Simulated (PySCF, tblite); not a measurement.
# C₃H₅F₃O: deprotonation

Wanted: deprotonation for C₃H₅F₃O (`C[C@H](O)C(F)(F)F`).

Programs: tblite 0.8.0 and PySCF 2.14.0, with routines of our own; each step states its level. All values are computed. Atoms count from 0.

## 1. The system as given

12 atoms, charge 0, multiplicity 1; geometry from: start built from the parent or by distance geometry.

## 2. Geometry optimisation with GFN2-xTB

What the job is given:

```
{"job": {"kind": "relax", "xc": "GFN2-xTB", "basis": "xTB"}, "charge": 0, "multiplicity": 1}
C      1.045700    -0.808300     0.310300
C      0.225500     0.277200    -0.447600
O      0.736500     1.534500    -0.230400
C     -1.203200     0.088900    -0.073800
F     -1.538900    -1.220000    -0.456000
F     -2.031500     1.018300    -0.646000
F     -1.370800     0.056400     1.324200
H      0.371200    -1.607900     0.630400
H      1.786100    -1.210800    -0.387400
H      1.538000    -0.315900     1.190400
H      0.321900     0.062000    -1.533600
H      0.121700     2.124100     0.267500
```

The run is started by

```console
$ OMP_NUM_THREADS=1 python redox_run.py task.json out
```

One launch serves the whole session: the jobs run in the order shown.

The log of the run:

```text
step      E/eV     max force
  0    -740.77769    2.122
  1    -741.00007    1.137
  2    -741.08420    1.009
  3    -741.11676    0.590
  4    -741.13574    0.320
  5    -741.14231    0.352
  6    -741.15560    0.241
  7    -741.16130    0.210
  8    -741.16704    0.164
  9    -741.17149    0.220
 10    -741.17614    0.166
 11    -741.18098    0.160
 12    -741.18745    0.209
 13    -741.19501    0.316
 14    -741.20146    0.257
 15    -741.20599    0.154
 16    -741.20927    0.159
 17    -741.21243    0.170
 18    -741.21558    0.178
 19    -741.21873    0.180
 20    -741.22280    0.220
 21    -741.22995    0.353
 22    -741.24099    0.520
 23    -741.25303    0.679
 24    -741.23422    1.533
 25    -741.27353    0.175
 26    -741.27815    0.175
 27    -741.28804    0.287
 28    -741.29192    0.190
 29    -741.29891    0.162
 30    -741.30133    0.151
 31    -741.30402    0.155
 32    -741.30579    0.119
 33    -741.30654    0.303
 34    -741.30806    0.088
 35    -741.30885    0.084
 36    -741.31046    0.130
 37    -741.31159    0.126
 38    -741.31322    0.118
 39    -741.31501    0.125
 40    -741.31743    0.122
 41    -741.32004    0.128
 42    -741.32289    0.149
 43    -741.32592    0.164
 44    -741.32942    0.156
 45    -741.33283    0.168
 46    -741.33460    0.149
 47    -741.33847    0.145
 48    -741.34059    0.118
 49    -741.34199    0.077
 50    -741.34289    0.074
 51    -741.34404    0.077
 52    -741.34515    0.077
 53    -741.34573    0.066
 54    -741.34605    0.052
 55    -741.34639    0.042
 56    -741.34692    0.051
 57    -741.34718    0.050
 58    -741.34747    0.037
 59    -741.34762    0.030
 60    -741.34776    0.037
 61    -741.34790    0.042
 62    -741.34807    0.048
 63    -741.34822    0.045
 64    -741.34835    0.029
 65    -741.34846    0.025
 66    -741.34855    0.026
 67    -741.34861    0.024
 68    -741.34865    0.018
 69    -741.34868    0.018
 70    -741.34872    0.019
 71    -741.34878    0.025
 72    -741.34888    0.027
 73    -741.34901    0.027
 74    -741.34913    0.030
 75    -741.34926    0.033
 76    -741.34941    0.034
 77    -741.34960    0.036
 78    -741.34978    0.027
 79    -741.34988    0.015
 80    -741.34991    0.010
```

Relaxation path: (not every step is listed)

```csv
step,energy from step 0 (eV),largest force (eV/Å)
0,0.0000,2.1224
1,-0.2224,1.1374
2,-0.3065,1.0090
3,-0.3391,0.5902
4,-0.3581,0.3196
5,-0.3646,0.3522
6,-0.3779,0.2406
7,-0.3836,0.2099
8,-0.3894,0.1642
14,-0.4238,0.2574
20,-0.4451,0.2203
26,-0.5005,0.1749
32,-0.5281,0.1194
38,-0.5355,0.1182
44,-0.5517,0.1565
50,-0.5652,0.0741
56,-0.5692,0.0506
62,-0.5704,0.0478
68,-0.5710,0.0181
74,-0.5714,0.0298
75,-0.5716,0.0333
76,-0.5717,0.0341
77,-0.5719,0.0360
78,-0.5721,0.0273
79,-0.5722,0.0151
80,-0.5722,0.0102
```

Distances of close pairs at the start and the end, largest changes first:

```csv
bond,before (Å),after (Å),change (Å)
C3–F4,1.404,1.341,-0.064
C3–F6,1.408,1.346,-0.063
C1–C3,1.489,1.539,+0.050
C3–F5,1.370,1.336,-0.034
C0–H9,1.122,1.089,-0.033
C0–C1,1.557,1.527,-0.030
C1–O2,1.374,1.397,+0.022
O2–H11,0.987,0.967,-0.020
```

The end geometry stands in the next job.

## 3. Harmonic vibrations with GFN2-xTB

What the job is given:

```
{"job": {"kind": "ir", "xc": "GFN2-xTB", "basis": "xTB"}, "charge": 0, "multiplicity": 1}
C      1.052570    -0.774320     0.273825
C      0.189537     0.201778    -0.523177
O      0.623737     1.526313    -0.431232
C     -1.269595     0.101625    -0.044968
F     -1.739905    -1.152098    -0.108531
F     -2.100247     0.865885    -0.759240
F     -1.388630     0.496729     1.235869
H      0.721688    -1.795770     0.109339
H      2.086262    -0.677434    -0.046196
H      0.989112    -0.550923     1.337580
H      0.198324    -0.043929    -1.590721
H      0.639543     1.800773     0.495397
```

The log of the run:

```text
mode    cm-1     km/mol
  1      61.4      1.60
  2     190.2      2.16
  3     199.0      1.48
  4     228.0      9.09
  5     317.9     31.82
  6     354.8     69.49
  7     392.8     58.33
  8     443.3     19.79
  9     502.9     41.71
 10     526.0      9.47
 11     613.2     21.08
 12     766.1      4.97
 13     944.5     19.12
 14    1003.1    106.56
 15    1060.5     30.12
 16    1077.4    217.71
 17    1099.8    344.77
 18    1140.2    108.11
 19    1174.3     91.37
 20    1227.6     12.99
 21    1275.5     13.98
 22    1338.3     83.79
 23    1403.8     11.19
 24    1475.2      8.03
 25    1480.5      6.63
 26    2963.9      8.63
 27    3033.0     15.66
 28    3058.5      7.06
 29    3059.0      9.60
 30    3502.3     18.69
ZPE 214.806  H(298)-E 237.155  G(298)-E 132.280 kJ/mol  S 351.75 J/(mol K)
```

The strongest bands and the atoms that carry them (share of the mass-weighted mode):

```csv
cm⁻¹,km/mol,atoms
355,69.5,"H11 48 %, F5 13 %"
393,58.3,"O2 25 %, F4 20 %, H11 19 %, F6 18 %"
1003,106.6,"H8 24 %, C3 19 %, H10 14 %, F6 10 %"
1077,217.7,"C3 48 %, C1 13 %, F4 12 %"
1100,344.8,"C3 63 %, F5 13 %"
1140,108.1,"C1 36 %, O2 17 %, H10 16 %"
1174,91.4,"C3 54 %, H10 22 %"
1338,83.8,"H10 39 %, H11 36 %, C1 15 %"
```

## 4. Optimising the geometry at PBE0-D3(BJ)/ma-def2-SVP

Settings changed since step 3:

```diff
@@ -1,2 +1,2 @@
-{"job": {"kind": "ir", "xc": "GFN2-xTB", "basis": "xTB"}, "charge": 0, "multiplicity": 1}
+{"job": {"xc": "PBE0", "basis": "ma-def2-SVP", "d3": "d3bj", "grid": 1, "kind": "geom"}, "charge": 0, "multiplicity": 1}
 C      1.052570    -0.774320     0.273825
```

The log of the run:

```text
step   0  E = -491.25297291  max force = 0.012960
step   1  E = -491.25288956  max force = 0.005276
step   2  E = -491.25332118  max force = 0.002715
step   3  E = -491.25347335  max force = 0.000813
step   4  E = -491.25357571  max force = 0.001714
step   5  E = -491.25370025  max force = 0.003138
step   6  E = -491.25373333  max force = 0.001791
step   7  E = -491.25374160  max force = 0.000191
optimisation converged
```

Wall time 60 s (1 thread of Arm Neoverse V1, shared host); peak memory 0.63 GiB.

The steps of the relaxation: (the energy doesn't fall at every step)

```csv
step,energy from step 0 (eV),largest force component (eV/Å)
0,0.0000,0.6664
1,0.0023,0.2713
2,-0.0095,0.1396
3,-0.0136,0.0418
4,-0.0164,0.0881
5,-0.0198,0.1614
6,-0.0207,0.0921
7,-0.0209,0.0098
```

Close pairs (by a distance rule), those that changed most:

```csv
bond,before (Å),after (Å),change (Å)
C0–H7,1.086,1.099,+0.013
C0–H9,1.089,1.101,+0.013
C0–H8,1.086,1.099,+0.012
C1–C3,1.539,1.529,-0.010
C0–C1,1.527,1.518,-0.009
C1–H10,1.095,1.102,+0.007
C3–F5,1.336,1.332,-0.004
C3–F4,1.341,1.338,-0.002
```

The next job starts from the end point, and lists it.

```csv
at the end point,value
point group (found at 0.08 Å tolerance),C1
"rotational constants (GHz, main isotopes)","3.525, 2.413, 1.980"
dipole moment (D),2.32
```

## 5. Harmonic vibrations (C3H5F3O): PBE0-D3(BJ)/ma-def2-SVP

What the job is given:

```
{"job": {"xc": "PBE0", "basis": "ma-def2-SVP", "d3": "d3bj", "grid": 2, "kind": "hessian"}, "charge": 0, "multiplicity": 1}
C      0.813685    -0.974483     0.417293
C      0.198540     0.045901    -0.523543
O      0.988508     1.185527    -0.694118
C     -1.204387     0.457953    -0.076467
F     -1.997338    -0.606852     0.091449
F     -1.790225     1.264178    -0.959601
F     -1.157026     1.115318     1.096052
H      0.199479    -1.883081     0.484302
H      1.809028    -1.249575     0.042470
H      0.925438    -0.560427     1.431672
H      0.074048    -0.392999    -1.526824
H      1.140600     1.596495     0.165197
```

The log of the run:

```text
coarse grid: 10704 points
cycle   1  E = -491.0175774366  dE =  9.977e-01  |g| = 9.533e-01  |ddm| = 3.701e+00
cycle   2  E = -490.8400449855  dE =  1.775e-01  |g| = 1.412e+00  |ddm| = 2.296e+00
cycle   3  E = -491.1808896447  dE = -3.408e-01  |g| = 7.659e-02  |ddm| = 1.421e+00
cycle   4  E = -491.1817387899  dE = -8.491e-04  |g| = 4.337e-02  |ddm| = 1.132e-01
cycle   5  E = -491.1821309259  dE = -3.921e-04  |g| = 8.691e-03  |ddm| = 5.100e-02
cycle   6  E = -491.1821421937  dE = -1.127e-05  |g| = 3.051e-03  |ddm| = 1.148e-02
cycle   7  E = -491.1821439640  dE = -1.770e-06  |g| = 3.175e-04  |ddm| = 2.931e-03
final grid: 106504 points
cycle   8  E = -491.2537631811  dE = -3.324e-05  |g| = 8.917e-03  |ddm| = 4.471e-02
cycle   9  E = -491.2537488075  dE =  1.437e-05  |g| = 1.265e-02  |ddm| = 1.955e-02
cycle  10  E = -491.2537791496  dE = -3.034e-05  |g| = 7.657e-04  |ddm| = 1.174e-02
cycle  11  E = -491.2537792700  dE = -1.204e-07  |g| = 2.173e-04  |ddm| = 9.760e-04
cycle  12  E = -491.2537792791  dE = -9.065e-09  |g| = 6.009e-05  |ddm| = 2.557e-04
cycle  13  E = -491.2537792796  dE = -5.158e-10  |g| = 2.044e-05  |ddm| = 5.908e-05
cycle  14  E = -491.2537792797  dE = -7.526e-11  |g| = 3.487e-06  |ddm| = 2.582e-05
converged SCF energy = -491.2537792797

mode    cm-1
  1      81.1
  2     224.3
  3     225.0
  4     257.2
  5     326.8
  6     357.6
  7     424.6
  8     487.2
  9     554.7
 10     588.1
 11     677.3
 12     808.0
 13     937.1
 14    1021.3
 15    1091.4
 16    1170.6
 17    1195.6
 18    1232.4
 19    1279.7
 20    1304.9
 21    1375.9
 22    1400.2
 23    1421.8
 24    1465.7
 25    1478.4
 26    3067.6
 27    3107.5
 28    3166.9
 29    3185.0
 30    3862.6
ZPE 225.954  H(298)-E 247.212  G(298)-E 144.440 kJ/mol  S 344.70 J/(mol K)
```

Run time: 6.2 min. Hardware: 1 thread of Arm Neoverse V1, shared host; peak memory 2.1 GiB.

Zero-point energy 225.95 kJ/mol (xTB gave 214.81).

## 6. Single point (C3H5F3O): wB97X-D3(BJ)/ma-def2-TZVP

Geometry: PBE0-D3(BJ)/ma-def2-SVP.

Settings changed since step 5:

```diff
@@ -1,2 +1,2 @@
-{"job": {"xc": "PBE0", "basis": "ma-def2-SVP", "d3": "d3bj", "grid": 2, "kind": "hessian"}, "charge": 0, "multiplicity": 1}
+{"job": {"kind": "sp", "xc": "wB97X", "basis": "ma-def2-TZVP", "d3": "d3bj", "grid": 2}, "charge": 0, "multiplicity": 1}
 C      0.813685    -0.974483     0.417293
```

The log of the run:

```text
coarse grid: 10704 points
cycle   1  E = -492.1732550032  dE =  1.242e+00  |g| = 1.128e+00  |ddm| = 2.431e+00
cycle   2  E = -492.1517816135  dE =  2.147e-02  |g| = 1.288e+00  |ddm| = 1.429e+00
cycle   3  E = -492.3942191352  dE = -2.424e-01  |g| = 5.302e-02  |ddm| = 6.786e-01
cycle   4  E = -492.3947689197  dE = -5.498e-04  |g| = 2.264e-02  |ddm| = 6.652e-02
cycle   5  E = -492.3948692293  dE = -1.003e-04  |g| = 6.708e-03  |ddm| = 2.403e-02
cycle   6  E = -492.3948779883  dE = -8.759e-06  |g| = 2.490e-03  |ddm| = 7.505e-03
final grid: 106504 points
cycle   7  E = -492.3994163550  dE = -9.198e-05  |g| = 8.986e-03  |ddm| = 5.156e-02
cycle   8  E = -492.3994167547  dE = -3.997e-07  |g| = 8.665e-03  |ddm| = 9.191e-03
cycle   9  E = -492.3994265529  dE = -9.798e-06  |g| = 6.334e-04  |ddm| = 4.025e-03
cycle  10  E = -492.3994266155  dE = -6.252e-08  |g| = 2.318e-04  |ddm| = 6.243e-04
cycle  11  E = -492.3994266247  dE = -9.243e-09  |g| = 5.252e-05  |ddm| = 2.469e-04
converged SCF energy = -492.3994266247
```

It took 16 s on 1 thread of Arm Neoverse V1, shared host; peak memory 1.1 GiB.

## 7. Geometry optimisation with GFN2-xTB

This step treats C₃H₄F₃O−, `C[C@H]([O-])C(F)(F)F`.

What the job is given:

```
{"job": {"kind": "relax", "xc": "GFN2-xTB", "basis": "xTB"}, "charge": -1, "multiplicity": 1}
C      0.829900    -0.980600     0.412000
C      0.187800     0.054600    -0.546600
O      1.006000     1.177900    -0.690900
C     -1.206900     0.472600    -0.097100
F     -2.000600    -0.610700     0.102800
F     -1.801200     1.262500    -0.968400
F     -1.156600     1.121100     1.085000
H      0.210900    -1.874100     0.489300
H      1.818000    -1.256400     0.041200
H      0.916100    -0.563100     1.437000
H      0.067100    -0.397000    -1.533700
```

The log of the run:

```text
step      E/eV     max force
  0    -732.53357    3.758
  1    -732.78654    1.563
  2    -732.83592    1.099
  3    -732.85745    0.512
  4    -732.86687    0.178
  5    -732.86962    0.189
  6    -732.87419    0.215
  7    -732.87703    0.164
  8    -732.87956    0.143
  9    -732.88089    0.095
 10    -732.88176    0.085
 11    -732.88250    0.083
 12    -732.88335    0.126
 13    -732.88426    0.120
 14    -732.88513    0.072
 15    -732.88581    0.072
 16    -732.88627    0.055
 17    -732.88657    0.052
 18    -732.88677    0.048
 19    -732.88693    0.047
 20    -732.88711    0.042
 21    -732.88733    0.043
 22    -732.88754    0.036
 23    -732.88772    0.042
 24    -732.88787    0.033
 25    -732.88800    0.039
 26    -732.88814    0.033
 27    -732.88827    0.032
 28    -732.88840    0.037
 29    -732.88854    0.041
 30    -732.88867    0.036
 31    -732.88878    0.030
 32    -732.88889    0.031
 33    -732.88901    0.036
 34    -732.88919    0.042
 35    -732.88941    0.041
 36    -732.88962    0.036
 37    -732.88978    0.036
 38    -732.88992    0.036
 39    -732.89005    0.036
 40    -732.89019    0.038
 41    -732.89034    0.033
 42    -732.89049    0.033
 43    -732.89059    0.025
 44    -732.89065    0.018
 45    -732.89069    0.015
 46    -732.89072    0.017
 47    -732.89076    0.017
 48    -732.89078    0.012
 49    -732.89080    0.011
 50    -732.89081    0.010
```

The steps of the relaxation: (not every step is listed)

```csv
step,energy from step 0 (eV),largest force (eV/Å)
0,0.0000,3.7580
1,-0.2530,1.5630
2,-0.3023,1.0989
3,-0.3239,0.5116
4,-0.3333,0.1776
5,-0.3361,0.1894
6,-0.3406,0.2153
7,-0.3435,0.1643
8,-0.3460,0.1434
11,-0.3489,0.0835
14,-0.3516,0.0716
17,-0.3530,0.0520
20,-0.3535,0.0425
23,-0.3541,0.0422
26,-0.3546,0.0330
29,-0.3550,0.0415
32,-0.3553,0.0308
35,-0.3558,0.0408
38,-0.3563,0.0355
41,-0.3568,0.0330
44,-0.3571,0.0179
45,-0.3571,0.0150
46,-0.3571,0.0170
47,-0.3572,0.0174
48,-0.3572,0.0117
49,-0.3572,0.0114
50,-0.3572,0.0100
```

Close pairs (by a distance rule), those that changed most:

```csv
bond,before (Å),after (Å),change (Å)
C1–O2,1.397,1.286,-0.112
C1–C3,1.524,1.591,+0.067
C1–H10,1.092,1.151,+0.059
C3–F5,1.318,1.350,+0.032
C0–H9,1.110,1.088,-0.022
C0–C1,1.550,1.570,+0.020
C3–F4,1.358,1.375,+0.018
C0–H8,1.091,1.087,-0.004
```

The final coordinates are the input of the step that follows.

## 8. Infrared spectrum with GFN2-xTB

What the job is given:

```
{"job": {"kind": "ir", "xc": "GFN2-xTB", "basis": "xTB"}, "charge": -1, "multiplicity": 1}
C      0.823855    -0.950504     0.433384
C      0.298919     0.109189    -0.599813
O      1.028683     1.151483    -0.784100
C     -1.162889     0.458016    -0.076902
F     -2.006294    -0.626450    -0.011011
F     -1.821276     1.333461    -0.865565
F     -1.210316     0.988959     1.165777
H      0.151573    -1.804973     0.504478
H      1.804756    -1.283762     0.103897
H      0.925589    -0.478789     1.408243
H      0.037999    -0.489831    -1.547630
```

The log of the run:

```text
mode    cm-1     km/mol
  1      61.5      7.67
  2     177.2      8.33
  3     189.7      0.11
  4     209.8      3.19
  5     311.9      6.22
  6     369.4      2.28
  7     453.4     13.96
  8     470.4     30.89
  9     505.6      4.28
 10     615.4     29.55
 11     663.6     21.93
 12     860.3     35.09
 13     964.5    217.34
 14     977.3    127.96
 15    1032.0    118.98
 16    1057.0    153.62
 17    1116.3    103.68
 18    1248.6    140.59
 19    1308.0    312.76
 20    1347.2     61.36
 21    1360.3    128.12
 22    1488.6      0.39
 23    1507.8      1.67
 24    2254.3    491.02
 25    2983.9     80.70
 26    3021.9     60.06
 27    3029.8     49.45
ZPE 176.960  H(298)-E 198.870  G(298)-E 94.483 kJ/mol  S 350.12 J/(mol K)
```

The strongest bands and the atoms that carry them (share of the mass-weighted mode):

```csv
cm⁻¹,km/mol,atoms
964,217.3,"C3 64 %, F4 13 %"
977,128.0,"C3 25 %, H8 24 %"
1032,119.0,"C1 23 %, H7 23 %, C0 17 %, H9 17 %"
1057,153.6,C3 56 %
1249,140.6,"H10 66 %, C1 15 %"
1308,312.8,"C1 39 %, O2 36 %, H10 21 %"
1360,128.1,"H10 58 %, H9 13 %, C1 11 %"
2254,491.0,H10 95 %
```

## 9. Geometry optimisation at PBE0-D3(BJ)/ma-def2-SVP

This step treats C3H4F3O−, `C[C@H]([O-])C(F)(F)F`.

Settings changed since step 8:

```diff
@@ -1,2 +1,2 @@
-{"job": {"kind": "ir", "xc": "GFN2-xTB", "basis": "xTB"}, "charge": -1, "multiplicity": 1}
+{"job": {"xc": "PBE0", "basis": "ma-def2-SVP", "d3": "d3bj", "grid": 1, "kind": "geom"}, "charge": -1, "multiplicity": 1}
 C      0.823855    -0.950504     0.433384
```

The log of the run:

```text
step   0  E = -490.66567677  max force = 0.021718
step   1  E = -490.66713073  max force = 0.011232
step   2  E = -490.66780685  max force = 0.003546
step   3  E = -490.66788802  max force = 0.001579
step   4  E = -490.66790557  max force = 0.000490
step   5  E = -490.66791877  max force = 0.000686
step   6  E = -490.66792578  max force = 0.001766
step   7  E = -490.66792369  max force = 0.001762
step   8  E = -490.66792219  max force = 0.000867
step   9  E = -490.66791760  max force = 0.000744
step  10  E = -490.66791045  max force = 0.001940
step  11  E = -490.66791343  max force = 0.001507
step  12  E = -490.66791580  max force = 0.000829
step  13  E = -490.66791668  max force = 0.000373
optimisation converged
```

It took 94 s on 1 thread of Arm Neoverse V1, shared host; peak memory 0.61 GiB.

Relaxation path:

```csv
step,energy from step 0 (eV),largest force component (eV/Å)
0,0.0000,1.1168
1,-0.0396,0.5776
2,-0.0580,0.1823
3,-0.0602,0.0812
4,-0.0606,0.0252
5,-0.0610,0.0353
6,-0.0612,0.0908
7,-0.0611,0.0906
8,-0.0611,0.0446
9,-0.0610,0.0383
10,-0.0608,0.0998
11,-0.0609,0.0775
12,-0.0609,0.0426
13,-0.0610,0.0192
```

Distances of close pairs at the start and the end, largest changes first:

```csv
bond,before (Å),after (Å),change (Å)
C1–C3,1.591,1.549,-0.042
C1–O2,1.286,1.314,+0.028
C0–C1,1.570,1.552,-0.018
C0–H7,1.090,1.106,+0.016
C0–H9,1.088,1.102,+0.015
C0–H8,1.087,1.101,+0.014
C1–H10,1.151,1.145,-0.007
C3–F4,1.375,1.370,-0.005
```

The final coordinates are the input of the step that follows.

```csv
at the end point,value
point group (found at 0.08 Å tolerance),C1
"rotational constants (GHz, main isotopes)","3.595, 2.397, 1.982"
```

## 10. Harmonic vibrations (C3H4F3O−): PBE0-D3(BJ)/ma-def2-SVP

What the job is given:

```
{"job": {"xc": "PBE0", "basis": "ma-def2-SVP", "d3": "d3bj", "grid": 2, "kind": "hessian"}, "charge": -1, "multiplicity": 1}
C      0.707600    -0.788393     0.773694
C      0.372679     0.049321    -0.489643
O      1.096239     1.137055    -0.631688
C     -1.147585     0.344563    -0.459190
F     -1.921659    -0.784732    -0.406156
F     -1.566624     1.004571    -1.554149
F     -1.536065     1.087187     0.598380
H      0.120233    -1.720544     0.866238
H      1.776449    -1.044529     0.715816
H      0.559466    -0.170007     1.674331
H      0.420126    -0.694048    -1.358800
```

The log of the run:

```text
coarse grid: 10088 points
cycle   1  E = -490.3134929733  dE =  9.148e-01  |g| = 1.173e+00  |ddm| = 3.609e+00
cycle   2  E = -486.6374927705  dE =  3.676e+00  |g| = 3.296e+00  |ddm| = 3.546e+02
cycle   3  E = -490.4582146421  dE = -3.821e+00  |g| = 7.977e-01  |ddm| = 3.545e+02
cycle   4  E = -490.5900426873  dE = -1.318e-01  |g| = 1.468e-01  |ddm| = 1.285e+00
cycle   5  E = -490.5944674009  dE = -4.425e-03  |g| = 5.216e-02  |ddm| = 5.966e-01
cycle   6  E = -490.5948698868  dE = -4.025e-04  |g| = 2.106e-02  |ddm| = 8.590e-02
cycle   7  E = -490.5949456334  dE = -7.575e-05  |g| = 6.650e-03  |ddm| = 3.334e-02
cycle   8  E = -490.5949532290  dE = -7.596e-06  |g| = 1.666e-03  |ddm| = 1.026e-02
final grid: 101136 points
cycle   9  E = -490.6679392157  dE = -2.243e-05  |g| = 1.133e-02  |ddm| = 4.514e-02
cycle  10  E = -490.6678925200  dE =  4.670e-05  |g| = 1.933e-02  |ddm| = 5.301e-02
cycle  11  E = -490.6679625431  dE = -7.002e-05  |g| = 1.924e-03  |ddm| = 4.254e-02
cycle  12  E = -490.6679632947  dE = -7.516e-07  |g| = 2.056e-04  |ddm| = 5.010e-03
cycle  13  E = -490.6679633011  dE = -6.449e-09  |g| = 8.885e-05  |ddm| = 4.797e-04
cycle  14  E = -490.6679633027  dE = -1.598e-09  |g| = 2.323e-05  |ddm| = 1.706e-04
cycle  15  E = -490.6679633029  dE = -1.371e-10  |g| = 3.291e-06  |ddm| = 6.676e-05
cycle  16  E = -490.6679633029  dE = -3.524e-12  |g| = 1.362e-06  |ddm| = 1.461e-05
converged SCF energy = -490.6679633029

mode    cm-1
  1      87.8
  2     222.8
  3     228.5
  4     262.6
  5     347.8
  6     414.2
  7     489.8
  8     535.7
  9     568.1
 10     674.9
 11     769.0
 12     879.9
 13     991.2
 14    1070.9
 15    1098.1
 16    1164.3
 17    1250.8
 18    1276.9
 19    1324.7
 20    1331.3
 21    1365.1
 22    1441.9
 23    1456.7
 24    2601.1
 25    3016.4
 26    3116.5
 27    3143.1
ZPE 186.199  H(298)-E 206.579  G(298)-E 105.274 kJ/mol  S 339.78 J/(mol K)
```

It took 5.3 min on 1 thread of Arm Neoverse V1, shared host; peak memory 2.1 GiB.

Zero-point energy 186.20 kJ/mol (xTB gave 176.96).

[end of part 1 of 2]
